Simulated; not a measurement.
This script for a geometry optimisation of CH₆AlFOSi, SMILES C[O][Al]([F])[SiH3] with the program's Python interface holds a mistake.

`opt_ch6alfosi.py`:
```python
"""Relax the CH6AlFOSi molecule."""

import itertools

import dft as az
from ase.data import atomic_numbers, covalent_radii
import numpy as np

system = (
    az.Crystal.molecule()
    .atom("C", (0.1105, -1.4045, 1.6191))
    .atom("O", (0.9979, -0.3771, 1.2643))
    .atom("Al", (0.8589, -0.0152, -0.5649))
    .atom("F", (1.9766, -0.9354, -1.7194))
    .atom("Si", (-0.6082, 1.6176, -1.3525))
    .atom("H", (0.1417, -1.5437, 2.6942))
    .atom("H", (0.2953, -2.3138, 1.0806))
    .atom("H", (-0.9383, -0.996, 1.401))
    .atom("H", (-1.317, 2.2347, -0.1502))
    .atom("H", (0.1384, 2.6731, -2.0246))
    .atom("H", (-1.5906, 1.0033, -2.227))
)

base = system.basis(gaussian="6-31G*").functional("b3lyp")
symbols = [site.symbol for site in system.cartesian_sites]
start = np.array([site.position_ang for site in system.cartesian_sites], dtype=float)
def progress(event):
    if event["event"] == "relax_step":
        row = event["data"]
        print(f"step {row['step']:3d}  E = {row['lagrangian_ev']:.6f} eV  largest force component {row['allowed_force_max_ev_ang']:.4f} eV/A")


data = base.relax(force_tolerance=0.01, max_steps=30).session().plan().execute(on_event=progress).report
end = np.array(data["positions_ang"])

for key in ("converged", "free_energy_ev", "reference_energy_ev", "n_frozen", "n_occupied", "n_virtual"):
    print(f"{key:22s} {data[key]}")

# pairs closer than 1.2 times the sum of covalent radii, before or after
radius = [covalent_radii[atomic_numbers[s]] for s in symbols]
span = lambda where, i, j: np.linalg.norm(where[i] - where[j])
bonded = [(i, j) for i, j in itertools.combinations(range(len(symbols)), 2) if min(span(start, i, j), span(end, i, j)) < 1.2 * (radius[i] + radius[j])]
print("pair        before    after (A)")
for i, j in bonded:
    print(f"{symbols[i]}{i}-{symbols[j]}{j}".ljust(10), f"{span(start, i, j):8.4f} {span(end, i, j):8.4f}")
for first, second in list(itertools.combinations(bonded, 2)):
    shared = set(first) & set(second)
    if shared and symbols[(j := shared.pop())] != "H":
        i, k = sorted((set(first) | set(second)) - {j})
        u, v = end[i] - end[j], end[k] - end[j]
        angle = np.degrees(np.arccos(np.clip(u @ v / np.linalg.norm(u) / np.linalg.norm(v), -1, 1)))
        print(f"final angle {symbols[i]}{i}-{symbols[j]}{j}-{symbols[k]}{k}: {angle:.2f} deg")

charges = data["charge_distribution"]
dipole = np.array(charges["dipole_moment_e_ang"]) * 4.803205
print("dipole (D): {:.3f} {:.3f} {:.3f}, length {:.3f}".format(*dipole, np.linalg.norm(dipole)))
print("atom  Mulliken   Lowdin")
for symbol, m, l in zip(symbols, charges["mulliken_charges_e"], charges["lowdin_charges_e"]):
    print(f"{symbol:4s} {m:9.3f} {l:8.3f}")
```

```console
$ python opt_ch6alfosi.py
Traceback (most recent call last):
  File "opt_ch6alfosi.py", line 24, in <module>
    base = system.basis(gaussian="6-31G*").functional("b3lyp")
           ^^^^^^^^^^^^
AttributeError: 'Crystal' object has no attribute 'basis'
```

Why does it end like this?

The fault: settings are called on the crystal, without .calculation(). The cap on steps that the faulty run carried goes too. The correction:

```diff
--- before
+++ after
@@ -23,3 +23,3 @@
 
-base = system.basis(gaussian="6-31G*").functional("b3lyp")
+base = system.calculation().basis(gaussian="6-31G*").functional("b3lyp")
 symbols = [site.symbol for site in system.cartesian_sites]
@@ -32,3 +32,3 @@
 
-data = base.relax(force_tolerance=0.01, max_steps=30).session().plan().execute(on_event=progress).report
+data = base.relax(force_tolerance=0.01).session().plan().execute(on_event=progress).report
 end = np.array(data["positions_ang"])
```

After the fix:

`python opt_ch6alfosi.py` gives:
```text
step   1  E = -20375.385825 eV  largest force component 3.2216 eV/A
step   2  E = -20376.077965 eV  largest force component 1.7586 eV/A
step   3  E = -20376.243180 eV  largest force component 1.1398 eV/A
step   4  E = -20376.313118 eV  largest force component 0.7776 eV/A
step   5  E = -20376.374338 eV  largest force component 0.2514 eV/A
step   6  E = -20376.411040 eV  largest force component 0.1639 eV/A
step   7  E = -20376.423446 eV  largest force component 0.1148 eV/A
step   8  E = -20376.421646 eV  largest force component 0.2909 eV/A
step   9  E = -20376.425990 eV  largest force component 0.0726 eV/A
step  10  E = -20376.433386 eV  largest force component 0.0502 eV/A
step  11  E = -20376.438351 eV  largest force component 0.1675 eV/A
step  12  E = -20376.438662 eV  largest force component 0.5680 eV/A
step  13  E = -20376.464018 eV  largest force component 0.1766 eV/A
step  14  E = -20376.466423 eV  largest force component 0.1409 eV/A
step  15  E = -20376.471791 eV  largest force component 0.0570 eV/A
step  16  E = -20376.464107 eV  largest force component 0.2123 eV/A
step  17  E = -20376.473792 eV  largest force component 0.0489 eV/A
step  18  E = -20376.473433 eV  largest force component 0.0592 eV/A
step  19  E = -20376.474379 eV  largest force component 0.0284 eV/A
step  20  E = -20376.474489 eV  largest force component 0.0203 eV/A
step  21  E = -20376.474579 eV  largest force component 0.0157 eV/A
step  22  E = -20376.474812 eV  largest force component 0.0099 eV/A
step  23  E = -20376.474997 eV  largest force component 0.0324 eV/A
step  24  E = -20376.475080 eV  largest force component 0.0272 eV/A
step  25  E = -20376.475296 eV  largest force component 0.0217 eV/A
step  26  E = -20376.475332 eV  largest force component 0.0274 eV/A
step  27  E = -20376.475485 eV  largest force component 0.0163 eV/A
step  28  E = -20376.475645 eV  largest force component 0.0102 eV/A
step  29  E = -20376.475806 eV  largest force component 0.0185 eV/A
step  30  E = -20376.475900 eV  largest force component 0.0271 eV/A
step  31  E = -20376.476000 eV  largest force component 0.0254 eV/A
step  32  E = -20376.476187 eV  largest force component 0.0193 eV/A
step  33  E = -20376.476200 eV  largest force component 0.0242 eV/A
step  34  E = -20376.476269 eV  largest force component 0.0241 eV/A
step  35  E = -20376.476317 eV  largest force component 0.0160 eV/A
step  36  E = -20376.476359 eV  largest force component 0.0042 eV/A
step  37  E = -20376.476390 eV  largest force component 0.0063 eV/A
step  38  E = -20376.476427 eV  largest force component 0.0130 eV/A
step  39  E = -20376.476444 eV  largest force component 0.0110 eV/A
step  40  E = -20376.476448 eV  largest force component 0.0080 eV/A
converged              True
free_energy_ev         -20376.47673038185
reference_energy_ev    -20376.47673038185
n_frozen               0
n_occupied             [28, 28]
n_virtual              [67, 67]
pair        before    after (A)
C0-O1        1.4032   1.4093
C0-H5        1.0845   1.0972
C0-H6        1.0728   1.0971
C0-H7        1.1465   1.0999
O1-Al2       1.8698   1.6978
Al2-F3       1.8517   1.6574
Al2-Si4      2.3321   2.4466
Si4-H8       1.5260   1.4907
Si4-H9       1.4571   1.4905
Si4-H10      1.4516   1.4906
final angle O1-C0-H5: 109.82 deg
final angle O1-C0-H6: 109.79 deg
final angle O1-C0-H7: 112.83 deg
final angle C0-O1-Al2: 135.79 deg
final angle H5-C0-H6: 108.04 deg
final angle H5-C0-H7: 108.11 deg
final angle H6-C0-H7: 108.12 deg
final angle O1-Al2-F3: 115.18 deg
final angle O1-Al2-Si4: 125.11 deg
final angle F3-Al2-Si4: 119.71 deg
final angle Al2-Si4-H8: 111.50 deg
final angle Al2-Si4-H9: 111.07 deg
final angle Al2-Si4-H10: 111.04 deg
final angle H8-Si4-H9: 107.75 deg
final angle H8-Si4-H10: 107.70 deg
final angle H9-Si4-H10: 107.62 deg
dipole (D): -1.829 0.492 1.369, length 2.337
atom  Mulliken   Lowdin
C       -0.189   -0.192
O       -0.566   -0.106
Al       0.874    0.009
F       -0.424   -0.063
Si       0.019    0.141
H        0.151    0.102
H        0.151    0.102
H        0.134    0.109
H       -0.056   -0.039
H       -0.046   -0.032
H       -0.046   -0.032
```

Caveats:
- Total energies depend on the basis set; only differences at equal settings carry meaning.
- The end point is the stationary point reached from this start; no frequency run checks that it is a minimum, and the basis set is modest.
- The Löwdin charges here are taken after orthogonalising the functions within each atom; they differ from plain Löwdin charges, and their signs can be unphysical.
- b3lyp holds the VWN-RPA fit, as in Gaussian; the form of ORCA and Turbomole is b3lyp5.
- Run time: 3.7 min on 1 thread of Arm Neoverse V2 (shared host), peak memory 0.28 GiB.

(Lines on the test bed's own set-up are left out of the output.)
